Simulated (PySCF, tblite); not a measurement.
# CHAlNO−: diradical character

What do calculations give for the diradical character of CHAlNO− (`O=C=[N][AlH-]`)?

Programs: tblite 0.8.0 and PySCF 2.14.0, with routines of our own; each step states its level. All values are computed. Atoms count from 0.

## (1) The system as given

5 atoms, charge -1, high-spin multiplicity 3; geometry from: distance geometry.

## (2) Relaxing the molecule with GFN2-xTB, multiplicity 3

Job settings and geometry (Å):

```
{"job": {"kind": "relax", "method": "GFN2-xTB"}, "charge": -1, "multiplicity": 3}
Al     1.574900    -0.565900    -0.188100
N     -0.264200    -0.930000    -0.260300
C     -1.179400    -0.051600    -0.103000
O     -2.076700     0.785500     0.057400
H      1.945500     0.761900     0.622900
```

Command:

```bash
$ OMP_NUM_THREADS=1 python exch_run.py task.json out
```

The driver reads the jobs from task.json and runs them one after another.

Standard output:

```text
step      E/eV     max force
  0    -293.87745    4.096
  1    -294.11200    2.121
  2    -294.03174    5.893
  3    -294.14514    0.432
  4    -294.15137    0.348
  5    -294.17464    0.692
  6    -294.18132    0.512
  7    -294.21961    0.838
  8    -294.22635    0.562
  9    -294.23241    0.208
 10    -294.23603    0.309
 11    -294.24325    0.393
 12    -294.24721    0.205
 13    -294.24954    0.221
 14    -294.25552    0.450
 15    -294.26717    0.852
 16    -294.28128    0.866
 17    -294.29030    0.549
 18    -294.29767    0.248
 19    -294.30280    0.159
 20    -294.30651    0.128
 21    -294.30862    0.101
 22    -294.30856    0.308
 23    -294.31034    0.122
 24    -294.31088    0.134
 25    -294.31232    0.103
 26    -294.31293    0.113
 27    -294.31358    0.059
 28    -294.31385    0.049
 29    -294.31400    0.095
 30    -294.31413    0.089
 31    -294.31429    0.090
 32    -294.31444    0.048
 33    -294.31453    0.029
 34    -294.31459    0.038
 35    -294.31464    0.052
 36    -294.31474    0.062
 37    -294.31493    0.065
 38    -294.31517    0.050
 39    -294.31527    0.027
 40    -294.31529    0.004
```

Along the way: (not every step is listed) (the energy doesn't fall at every step)

```csv
step,energy from step 0 (eV),largest force (eV/Å)
0,0.0000,4.0961
1,-0.2346,2.1206
2,-0.1543,5.8929
3,-0.2677,0.4318
4,-0.2739,0.3480
5,-0.2972,0.6917
6,-0.3039,0.5118
7,-0.3422,0.8382
8,-0.3489,0.5617
10,-0.3586,0.3091
12,-0.3698,0.2055
14,-0.3781,0.4504
16,-0.4038,0.8662
18,-0.4202,0.2483
20,-0.4291,0.1279
22,-0.4311,0.3080
24,-0.4334,0.1337
26,-0.4355,0.1134
28,-0.4364,0.0485
30,-0.4367,0.0891
32,-0.4370,0.0481
34,-0.4371,0.0382
35,-0.4372,0.0515
36,-0.4373,0.0623
37,-0.4375,0.0652
38,-0.4377,0.0496
39,-0.4378,0.0267
40,-0.4378,0.0045
```

Distances of close pairs at the start and the end, largest changes first:

```csv
bond,before (Å),after (Å),change (Å)
N1–C2,1.278,1.198,-0.081
Al0–N1,1.876,1.816,-0.060
C2–O3,1.238,1.204,-0.034
Al0–H4,1.599,1.621,+0.021
```

The next job starts from the end point, and lists it.

## (3) Geometry optimisation at PBE0-D3(BJ)/def2-SVP, multiplicity 3

Job settings and geometry (Å):

```
{"job": {"kind": "geom", "xc": "PBE0", "basis": "def2-SVP", "d3": "d3bj", "grid": 1, "mult": 3}, "charge": -1, "multiplicity": 3}
Al     1.577916    -0.655893    -0.075429
N     -0.200774    -0.294388    -0.124446
C     -1.348270     0.048107    -0.113646
O     -2.508371     0.368506    -0.111669
H      2.496844     0.539273     0.519718
```

Standard output:

```text
step   0  E = -410.62804892  max force = 0.031671
step   1  E = -410.62926217  max force = 0.004907
step   2  E = -410.62941700  max force = 0.002396
step   3  E = -410.62949786  max force = 0.002641
step   4  E = -410.62962753  max force = 0.004425
step   5  E = -410.62974694  max force = 0.004260
step   6  E = -410.62979206  max force = 0.001848
step   7  E = -410.62980485  max force = 0.000230
optimisation converged
```

Wall time 12 s (1 thread of Arm Neoverse V1, shared host); peak memory 0.27 GiB.

Along the way:

```csv
step,energy from step 0 (eV),largest force component (eV/Å)
0,0.0000,1.6286
1,-0.0330,0.2523
2,-0.0372,0.1232
3,-0.0394,0.1358
4,-0.0430,0.2275
5,-0.0462,0.2191
6,-0.0474,0.0950
7,-0.0478,0.0118
```

Close pairs (by a distance rule), those that changed most:

```csv
bond,before (Å),after (Å),change (Å)
Al0–N1,1.816,1.874,+0.058
C2–O3,1.204,1.194,-0.009
N1–C2,1.198,1.190,-0.007
Al0–H4,1.621,1.622,+0.001
```

The next job starts from the end point, and lists it.

```csv
at the end point,value
⟨S²⟩,2.002
```

## (4) Relaxing the molecule at PBE0-D3(BJ)/def2-SVP, multiplicity 1 (broken symmetry allowed)

Job settings and geometry (Å):

```
{"job": {"kind": "geom", "xc": "PBE0", "basis": "def2-SVP", "d3": "d3bj", "grid": 1, "mult": 1, "from_first": true, "bs": true}, "charge": -1, "multiplicity": 1}
Al     1.568448    -0.672459    -0.078243
N     -0.217985    -0.108480    -0.052349
C     -1.391610     0.083264    -0.107219
O     -2.567521     0.285518    -0.158167
H      2.626012     0.417761     0.490505
```

Standard output:

```text
step   0  E = -410.65292396  max force = 0.033818
step   1  E = -410.66120008  max force = 0.018507
step   2  E = -410.66343645  max force = 0.004592
step   3  E = -410.66377956  max force = 0.001233
step   4  E = -410.66378869  max force = 0.000711
step   5  E = -410.66379387  max force = 0.000359
optimisation converged
```

Run time: 10 s. Hardware: 1 thread of Arm Neoverse V1, shared host; peak memory 0.27 GiB.

Step by step:

```csv
step,energy from step 0 (eV),largest force component (eV/Å)
0,0.0000,1.7390
1,-0.2252,0.9517
2,-0.2861,0.2361
3,-0.2954,0.0634
4,-0.2956,0.0366
5,-0.2958,0.0185
```

Close pairs (by a distance rule), those that changed most:

```csv
bond,before (Å),after (Å),change (Å)
Al0–H4,1.622,1.700,+0.079
Al0–N1,1.874,1.924,+0.050
N1–C2,1.190,1.192,+0.001
C2–O3,1.194,1.194,-0.001
```

The end geometry:

```
Al    1.6320   -0.8536   -0.1448
N    -0.1537   -0.1427   -0.0588
C    -1.3194    0.1038   -0.0912
O    -2.4861    0.3541   -0.1223
H     2.3445    0.5440    0.5116
```

```csv
at the end point,value
point group (found at 0.08 Å tolerance),Cs
⟨S²⟩,0.000
```

## (5) Diradical character: CASSCF and SC-NEVPT2/def2-SVP (2,2), geometry of multiplicity 3

Job settings and geometry (Å):

```
{"job": {"kind": "cas", "basis": "def2-SVP", "active": "magnetic"}, "charge": -1, "high_spin_multiplicity": 3}
Al     1.568448    -0.672459    -0.078243
N     -0.217985    -0.108480    -0.052349
C     -1.391610     0.083264    -0.107219
O     -2.567521     0.285518    -0.158167
H      2.626012     0.417761     0.490505
```

Level: CASSCF and SC-NEVPT2/def2-SVP spin states, gas phase.

Standard output:

```text
start orbitals: natural orbitals of the high-spin HF determinant (converged)
active space: 2 electrons in 2 orbitals, 17 closed; orbitals optimised for multiplicities 3 1
macro   0  E = -409.4994502340  dE =  0.000e+00  |g| = 1.062e-01
macro   1  E = -409.5021139256  dE = -2.664e-03  |g| = 2.839e-02
macro   2  E = -409.5024062737  dE = -2.923e-04  |g| = 1.081e-02
macro   3  E = -409.5024258179  dE = -1.954e-05  |g| = 6.517e-03
macro   4  E = -409.5024312800  dE = -5.462e-06  |g| = 2.664e-03
macro   5  E = -409.5024321361  dE = -8.561e-07  |g| = 1.052e-03
macro   6  E = -409.5024323069  dE = -1.709e-07  |g| = 5.130e-04
macro   7  E = -409.5024323395  dE = -3.259e-08  |g| = 1.936e-04
CASSCF converged, mean energy = -409.5024323395
2S+1 = 3  root 0  E(CAS) = -409.49204839  E(NEVPT2) = -409.99777513  occupations 1.000 1.000
2S+1 = 1  root 0  E(CAS) = -409.51281629  E(NEVPT2) = -410.02407067  occupations 1.873 0.127
2S+1 = 1  root 1  E(CAS) = -409.39270456  E(NEVPT2) = -409.93852090  occupations 1.000 1.000
2S+1 = 1  root 2  E(CAS) = -409.30883442  E(NEVPT2) = -409.85041708  occupations 1.873 0.127
D(spin-spin) = -0.1089 cm-1, E/D = 0.169
D(spin-orbit) = -0.0391 cm-1, D(total) = -0.0894 cm-1, E/D = 0.055
```

Wall time 1 s (1 thread of Arm Neoverse V1, shared host); peak memory 0.27 GiB.

From this job:

```csv
quantity,value
low less high spin (NEVPT2),-16.5 kcal/mol
diradical index y0,0.13
zero-field D,-0.089 cm⁻¹
```

Mulliken spin populations of the high-spin state:

```csv
atom,value (e)
Al0,1.93
N1,0.00
C2,0.03
O3,0.01
H4,0.04
```

## (6) Diradical character: CASSCF and SC-NEVPT2/def2-SVP (2,2), geometry of multiplicity 3

Job settings and geometry (Å):

```
{"job": {"kind": "cas", "basis": "def2-SVP", "active": "natural", "max": 8, "thr": 0.006, "orbitals": "low"}, "charge": -1, "high_spin_multiplicity": 3}
Al     1.568448    -0.672459    -0.078243
N     -0.217985    -0.108480    -0.052349
C     -1.391610     0.083264    -0.107219
O     -2.567521     0.285518    -0.158167
H      2.626012     0.417761     0.490505
```

Level: CASSCF and SC-NEVPT2/def2-SVP spin states, gas phase.

Standard output:

```text
start orbitals: natural orbitals of the high-spin HF determinant (converged)
active space: 2 electrons in 2 orbitals, 17 closed; orbitals optimised for multiplicities 1
macro   0  E = -409.5045884569  dE =  0.000e+00  |g| = 2.124e-01
macro   1  E = -409.5164534244  dE = -1.186e-02  |g| = 4.763e-02
macro   2  E = -409.5178220606  dE = -1.369e-03  |g| = 2.810e-02
macro   3  E = -409.5179740554  dE = -1.520e-04  |g| = 1.585e-02
macro   4  E = -409.5180059384  dE = -3.188e-05  |g| = 8.158e-03
macro   5  E = -409.5180111920  dE = -5.254e-06  |g| = 2.368e-03
macro   6  E = -409.5180121308  dE = -9.388e-07  |g| = 1.427e-03
macro   7  E = -409.5180123956  dE = -2.648e-07  |g| = 5.305e-04
macro   8  E = -409.5180124299  dE = -3.438e-08  |g| = 1.660e-04
CASSCF converged, mean energy = -409.5180124299
2S+1 = 3  root 0  E(CAS) = -409.45158238  E(NEVPT2) = -409.97614947  occupations 1.000 1.000
2S+1 = 1  root 0  E(CAS) = -409.51801243  E(NEVPT2) = -410.02397539  occupations 1.891 0.109
2S+1 = 1  root 1  E(CAS) = -409.30623048  E(NEVPT2) = -409.90876283  occupations 1.000 1.000
2S+1 = 1  root 2  E(CAS) = -409.19765712  E(NEVPT2) = -409.81772805  occupations 1.891 0.109
D(spin-spin) = -0.1774 cm-1, E/D = 0.054
D(spin-orbit) = -0.0091 cm-1, D(total) = -0.1729 cm-1, E/D = 0.029
```

Wall time 0.5 s (1 thread of Arm Neoverse V1, shared host); peak memory 0.27 GiB.

J and the spin gap of this run are not to be taken as properties: the orbitals were optimised for multiplicity 1 alone, so the other state lies too high.

## (7) Diradical character: HF/def2-SVP, geometry of multiplicity 3

Job settings and geometry (Å):

```
{"job": {"kind": "bs", "xc": "HF", "basis": "def2-SVP", "rks": true, "grid": 1}, "charge": -1, "high_spin_multiplicity": 3}
Al     1.568448    -0.672459    -0.078243
N     -0.217985    -0.108480    -0.052349
C     -1.391610     0.083264    -0.107219
O     -2.567521     0.285518    -0.158167
H      2.626012     0.417761     0.490505
```

Level: HF/def2-SVP high-spin, broken-symmetry and restricted single points, gas phase.

Standard output:

```text
high-spin state, multiplicity 3
final grid: 50672 points
cycle   1  E = -409.3860048826  dE =  4.756e-01  |g| = 4.498e-01  |ddm| = 2.008e+00
cycle   2  E = -409.4580218957  dE = -7.202e-02  |g| = 2.868e-01  |ddm| = 5.745e-01
cycle   3  E = -409.4913357962  dE = -3.331e-02  |g| = 4.604e-02  |ddm| = 2.342e-01
cycle   4  E = -409.4944943492  dE = -3.159e-03  |g| = 1.900e-02  |ddm| = 1.219e-01
cycle   5  E = -409.4949385674  dE = -4.442e-04  |g| = 1.037e-02  |ddm| = 3.321e-02
cycle   6  E = -409.4951632793  dE = -2.247e-04  |g| = 5.311e-03  |ddm| = 2.798e-02
cycle   7  E = -409.4952667711  dE = -1.035e-04  |g| = 2.239e-03  |ddm| = 2.640e-02
cycle   8  E = -409.4952833109  dE = -1.654e-05  |g| = 7.703e-04  |ddm| = 1.186e-02
cycle   9  E = -409.4952847557  dE = -1.445e-06  |g| = 3.869e-04  |ddm| = 2.678e-03
cycle  10  E = -409.4952852345  dE = -4.788e-07  |g| = 2.515e-04  |ddm| = 1.311e-03
cycle  11  E = -409.4952855165  dE = -2.820e-07  |g| = 1.587e-04  |ddm| = 1.080e-03
cycle  12  E = -409.4952856598  dE = -1.433e-07  |g| = 8.096e-05  |ddm| = 9.446e-04
cycle  13  E = -409.4952856903  dE = -3.050e-08  |g| = 3.959e-05  |ddm| = 4.767e-04
cycle  14  E = -409.4952856950  dE = -4.648e-09  |g| = 1.390e-05  |ddm| = 2.033e-04
converged SCF energy = -409.4952856950

broken-symmetry state, M_S = 0, start: spins of the second site flipped
final grid: 24304 points
cycle   1  E = -409.4961709173  dE = -2.160e-02  |g| = 3.992e-02  |ddm| = 3.196e-01
cycle   2  E = -409.5026748023  dE = -6.504e-03  |g| = 2.358e-02  |ddm| = 1.624e-01
cycle   3  E = -409.5066222712  dE = -3.947e-03  |g| = 1.036e-02  |ddm| = 1.837e-01
cycle   4  E = -409.5073905978  dE = -7.683e-04  |g| = 4.860e-03  |ddm| = 8.192e-02
cycle   5  E = -409.5075402684  dE = -1.497e-04  |g| = 2.133e-03  |ddm| = 4.310e-02
cycle   6  E = -409.5075534537  dE = -1.319e-05  |g| = 8.852e-04  |ddm| = 1.088e-02
cycle   7  E = -409.5075558789  dE = -2.425e-06  |g| = 3.883e-04  |ddm| = 4.774e-03
cycle   8  E = -409.5075562438  dE = -3.649e-07  |g| = 1.895e-04  |ddm| = 1.737e-03
cycle   9  E = -409.5075563282  dE = -8.442e-08  |g| = 9.360e-05  |ddm| = 6.793e-04
cycle  10  E = -409.5075563553  dE = -2.713e-08  |g| = 5.158e-05  |ddm| = 3.403e-04
cycle  11  E = -409.5075563674  dE = -1.206e-08  |g| = 2.633e-05  |ddm| = 2.906e-04
cycle  12  E = -409.5075563711  dE = -3.692e-09  |g| = 8.826e-06  |ddm| = 2.014e-04
converged SCF energy = -409.5075563711

<S^2> high spin = 2.0054, broken symmetry = 0.5340
E(HS) - E(BS) = 2693.10 cm-1
J_noodleman = -2693.10 cm-1
J_unprojected = -1346.55 cm-1
J_yamaguchi = -1830.34 cm-1

restricted closed-shell singlet
final grid: 24304 points
cycle   1  E = -409.5008735195  dE = -7.267e-03  |g| = 2.468e-02  |ddm| = 3.648e-01
cycle   2  E = -409.5012347585  dE = -3.612e-04  |g| = 1.018e-02  |ddm| = 6.431e-02
cycle   3  E = -409.5012963482  dE = -6.159e-05  |g| = 6.201e-03  |ddm| = 2.611e-02
cycle   4  E = -409.5013200599  dE = -2.371e-05  |g| = 2.535e-03  |ddm| = 1.252e-02
cycle   5  E = -409.5013272796  dE = -7.220e-06  |g| = 1.278e-03  |ddm| = 7.651e-03
cycle   6  E = -409.5013293699  dE = -2.090e-06  |g| = 5.533e-04  |ddm| = 4.633e-03
cycle   7  E = -409.5013296542  dE = -2.843e-07  |g| = 1.817e-04  |ddm| = 1.690e-03
cycle   8  E = -409.5013296861  dE = -3.192e-08  |g| = 5.021e-05  |ddm| = 6.339e-04
cycle   9  E = -409.5013296890  dE = -2.955e-09  |g| = 1.245e-05  |ddm| = 2.375e-04
converged SCF energy = -409.5013296890
```

It took 0.5 s on 1 thread of Arm Neoverse V1, shared host; peak memory 0.27 GiB.

From this job:

```csv
quantity,value
J (Yamaguchi),-1830 cm⁻¹
"low less high spin, projected",-10.5 kcal/mol
closed shell less high spin (no spin gap: the broken-symmetry state lies far lower),-3.8 kcal/mol
```

## (8) Diradical character: TPSS/def2-SVP, geometry of multiplicity 3

Job settings and geometry (Å):

```
{"job": {"kind": "bs", "xc": "TPSS", "basis": "def2-SVP", "rks": true, "grid": 2}, "charge": -1, "high_spin_multiplicity": 3}
Al     1.568448    -0.672459    -0.078243
N     -0.217985    -0.108480    -0.052349
C     -1.391610     0.083264    -0.107219
O     -2.567521     0.285518    -0.158167
H      2.626012     0.417761     0.490505
```

Method: TPSS/def2-SVP high-spin, broken-symmetry and restricted single points, gas phase.

Standard output:

```text
high-spin state, multiplicity 3
final grid: 50672 points
cycle   1  E = -410.9624426262  dE = -1.730e-02  |g| = 1.742e-01  |ddm| = 5.088e-01
cycle   2  E = -410.9265576031  dE =  3.589e-02  |g| = 3.450e-01  |ddm| = 4.045e-01
cycle   3  E = -410.9753518644  dE = -4.879e-02  |g| = 5.013e-02  |ddm| = 2.518e-01
cycle   4  E = -410.9760340821  dE = -6.822e-04  |g| = 3.070e-02  |ddm| = 6.454e-02
cycle   5  E = -410.9764861074  dE = -4.520e-04  |g| = 4.864e-03  |ddm| = 2.883e-02
cycle   6  E = -410.9764985244  dE = -1.242e-05  |g| = 1.621e-03  |ddm| = 7.043e-03
cycle   7  E = -410.9765001959  dE = -1.672e-06  |g| = 3.472e-04  |ddm| = 2.413e-03
cycle   8  E = -410.9765003018  dE = -1.059e-07  |g| = 1.251e-04  |ddm| = 7.382e-04
cycle   9  E = -410.9765003191  dE = -1.730e-08  |g| = 3.781e-05  |ddm| = 3.164e-04
cycle  10  E = -410.9765003203  dE = -1.235e-09  |g| = 3.892e-06  |ddm| = 7.016e-05
converged SCF energy = -410.9765003203

broken-symmetry state, M_S = 0, start: spins of the second site flipped
final grid: 50672 points
cycle   1  E = -410.9977216110  dE = -3.148e-02  |g| = 4.593e-02  |ddm| = 8.747e-01
cycle   2  E = -410.9987774096  dE = -1.056e-03  |g| = 4.797e-02  |ddm| = 2.067e-01
cycle   3  E = -410.9994879982  dE = -7.106e-04  |g| = 4.362e-02  |ddm| = 1.001e-01
cycle   4  E = -411.0003479111  dE = -8.599e-04  |g| = 1.159e-02  |ddm| = 4.286e-02
cycle   5  E = -411.0004452651  dE = -9.735e-05  |g| = 3.465e-03  |ddm| = 1.974e-02
cycle   6  E = -411.0004769373  dE = -3.167e-05  |g| = 2.683e-03  |ddm| = 1.745e-02
cycle   7  E = -411.0004995740  dE = -2.264e-05  |g| = 1.291e-03  |ddm| = 1.741e-02
cycle   8  E = -411.0005149222  dE = -1.535e-05  |g| = 4.224e-04  |ddm| = 2.190e-02
cycle   9  E = -411.0005185821  dE = -3.660e-06  |g| = 1.284e-04  |ddm| = 1.408e-02
cycle  10  E = -411.0005188396  dE = -2.575e-07  |g| = 6.918e-05  |ddm| = 3.391e-03
cycle  11  E = -411.0005188838  dE = -4.420e-08  |g| = 2.148e-05  |ddm| = 1.772e-03
cycle  12  E = -411.0005188852  dE = -1.406e-09  |g| = 7.279e-06  |ddm| = 2.750e-04
converged SCF energy = -411.0005188852

<S^2> high spin = 2.0017, broken symmetry = 0.1867
E(HS) - E(BS) = 5271.47 cm-1
J_noodleman = -5271.47 cm-1
J_unprojected = -2635.73 cm-1
J_yamaguchi = -2904.26 cm-1

restricted closed-shell singlet
final grid: 50672 points
cycle   1  E = -410.9970377706  dE = -3.544e-03  |g| = 9.248e-02  |ddm| = 6.181e-01
cycle   2  E = -410.9857009552  dE =  1.134e-02  |g| = 2.382e-01  |ddm| = 4.278e-01
cycle   3  E = -410.9993992890  dE = -1.370e-02  |g| = 5.243e-02  |ddm| = 2.290e-01
cycle   4  E = -411.0000920578  dE = -6.928e-04  |g| = 1.080e-02  |ddm| = 6.332e-02
cycle   5  E = -411.0001170377  dE = -2.498e-05  |g| = 4.188e-03  |ddm| = 1.514e-02
cycle   6  E = -411.0001204662  dE = -3.428e-06  |g| = 6.612e-04  |ddm| = 3.980e-03
cycle   7  E = -411.0001205711  dE = -1.049e-07  |g| = 1.002e-04  |ddm| = 9.386e-04
cycle   8  E = -411.0001205747  dE = -3.608e-09  |g| = 2.064e-05  |ddm| = 3.094e-04
converged SCF energy = -411.0001205747
```

It took 10 s on 1 thread of Arm Neoverse V1, shared host; peak memory 0.3 GiB.

J and the spin gap of this run are not to be taken as properties: the broken-symmetry state has ⟨S²⟩ 0.19 where antiparallel sites give about 1.0, so the electrons meant to stay apart are largely paired.

From this job:

```csv
quantity,value
closed shell less high spin,-14.8 kcal/mol
```

## (9) Diradical character: PBE/def2-SVP, geometry of multiplicity 3

Job settings and geometry (Å):

```
{"job": {"kind": "bs", "xc": "PBE", "basis": "def2-SVP", "rks": true, "grid": 1}, "charge": -1, "high_spin_multiplicity": 3}
Al     1.568448    -0.672459    -0.078243
N     -0.217985    -0.108480    -0.052349
C     -1.391610     0.083264    -0.107219
O     -2.567521     0.285518    -0.158167
H      2.626012     0.417761     0.490505
```

Level: PBE/def2-SVP high-spin, broken-symmetry and restricted single points, gas phase.

Standard output:

```text
high-spin state, multiplicity 3
final grid: 24304 points
cycle   1  E = -410.5901108843  dE = -1.792e-02  |g| = 2.066e-01  |ddm| = 5.909e-01
cycle   2  E = -410.5335678795  dE =  5.654e-02  |g| = 4.256e-01  |ddm| = 4.927e-01
cycle   3  E = -410.6078517514  dE = -7.428e-02  |g| = 6.118e-02  |ddm| = 3.099e-01
cycle   4  E = -410.6088145026  dE = -9.628e-04  |g| = 3.848e-02  |ddm| = 7.987e-02
cycle   5  E = -410.6095087866  dE = -6.943e-04  |g| = 7.397e-03  |ddm| = 3.693e-02
cycle   6  E = -410.6095356306  dE = -2.684e-05  |g| = 2.290e-03  |ddm| = 9.605e-03
cycle   7  E = -410.6095388009  dE = -3.170e-06  |g| = 4.447e-04  |ddm| = 3.292e-03
cycle   8  E = -410.6095389231  dE = -1.222e-07  |g| = 1.069e-04  |ddm| = 7.557e-04
cycle   9  E = -410.6095389368  dE = -1.372e-08  |g| = 3.680e-05  |ddm| = 2.908e-04
cycle  10  E = -410.6095389380  dE = -1.175e-09  |g| = 4.590e-06  |ddm| = 7.043e-05
converged SCF energy = -410.6095389380

broken-symmetry state, M_S = 0, start: spins of the second site flipped
final grid: 24304 points
cycle   1  E = -410.6293874561  dE = -3.012e-02  |g| = 5.343e-02  |ddm| = 8.786e-01
cycle   2  E = -410.6303233585  dE = -9.359e-04  |g| = 6.210e-02  |ddm| = 2.834e-01
cycle   3  E = -410.6318324519  dE = -1.509e-03  |g| = 5.415e-02  |ddm| = 1.409e-01
cycle   4  E = -410.6331453269  dE = -1.313e-03  |g| = 1.461e-02  |ddm| = 5.534e-02
cycle   5  E = -410.6333147745  dE = -1.694e-04  |g| = 4.347e-03  |ddm| = 2.881e-02
cycle   6  E = -410.6333793142  dE = -6.454e-05  |g| = 3.477e-03  |ddm| = 2.901e-02
cycle   7  E = -410.6334226377  dE = -4.332e-05  |g| = 1.728e-03  |ddm| = 2.642e-02
cycle   8  E = -410.6334589314  dE = -3.629e-05  |g| = 6.644e-04  |ddm| = 3.713e-02
cycle   9  E = -410.6334742366  dE = -1.531e-05  |g| = 2.685e-04  |ddm| = 3.401e-02
cycle  10  E = -410.6334762156  dE = -1.979e-06  |g| = 1.671e-04  |ddm| = 9.543e-03
cycle  11  E = -410.6334775279  dE = -1.312e-06  |g| = 4.593e-05  |ddm| = 1.376e-02
cycle  12  E = -410.6334775883  dE = -6.032e-08  |g| = 4.399e-05  |ddm| = 2.410e-03
cycle  13  E = -410.6334775985  dE = -1.022e-08  |g| = 2.925e-05  |ddm| = 7.774e-04
cycle  14  E = -410.6334776022  dE = -3.731e-09  |g| = 1.033e-05  |ddm| = 5.064e-04
converged SCF energy = -410.6334776022

<S^2> high spin = 2.0013, broken symmetry = 0.0889
E(HS) - E(BS) = 5253.93 cm-1
J_noodleman = -5253.93 cm-1
J_unprojected = -2626.96 cm-1
J_yamaguchi = -2747.31 cm-1

restricted closed-shell singlet
final grid: 24304 points
cycle   1  E = -410.6293955711  dE = -3.453e-03  |g| = 1.032e-01  |ddm| = 7.117e-01
cycle   2  E = -410.6143848655  dE =  1.501e-02  |g| = 2.734e-01  |ddm| = 5.268e-01
cycle   3  E = -410.6323076605  dE = -1.792e-02  |g| = 6.453e-02  |ddm| = 2.688e-01
cycle   4  E = -410.6333548268  dE = -1.047e-03  |g| = 1.356e-02  |ddm| = 8.167e-02
cycle   5  E = -410.6333979517  dE = -4.312e-05  |g| = 4.850e-03  |ddm| = 2.209e-02
cycle   6  E = -410.6334023770  dE = -4.425e-06  |g| = 1.100e-03  |ddm| = 4.653e-03
cycle   7  E = -410.6334026608  dE = -2.837e-07  |g| = 1.853e-04  |ddm| = 1.749e-03
cycle   8  E = -410.6334026759  dE = -1.513e-08  |g| = 4.434e-05  |ddm| = 7.105e-04
cycle   9  E = -410.6334026772  dE = -1.359e-09  |g| = 4.092e-06  |ddm| = 2.127e-04
converged SCF energy = -410.6334026772
```

Run time: 4.6 s. Hardware: 1 thread of Arm Neoverse V1, shared host; peak memory 0.3 GiB.

J and the spin gap of this run are not to be taken as properties: the broken-symmetry state has ⟨S²⟩ 0.09 where antiparallel sites give about 1.0, so the electrons meant to stay apart are largely paired.

Key values:

```csv
quantity,value
closed shell less high spin,-15.0 kcal/mol
```

(Continued in part 2 of 3.)
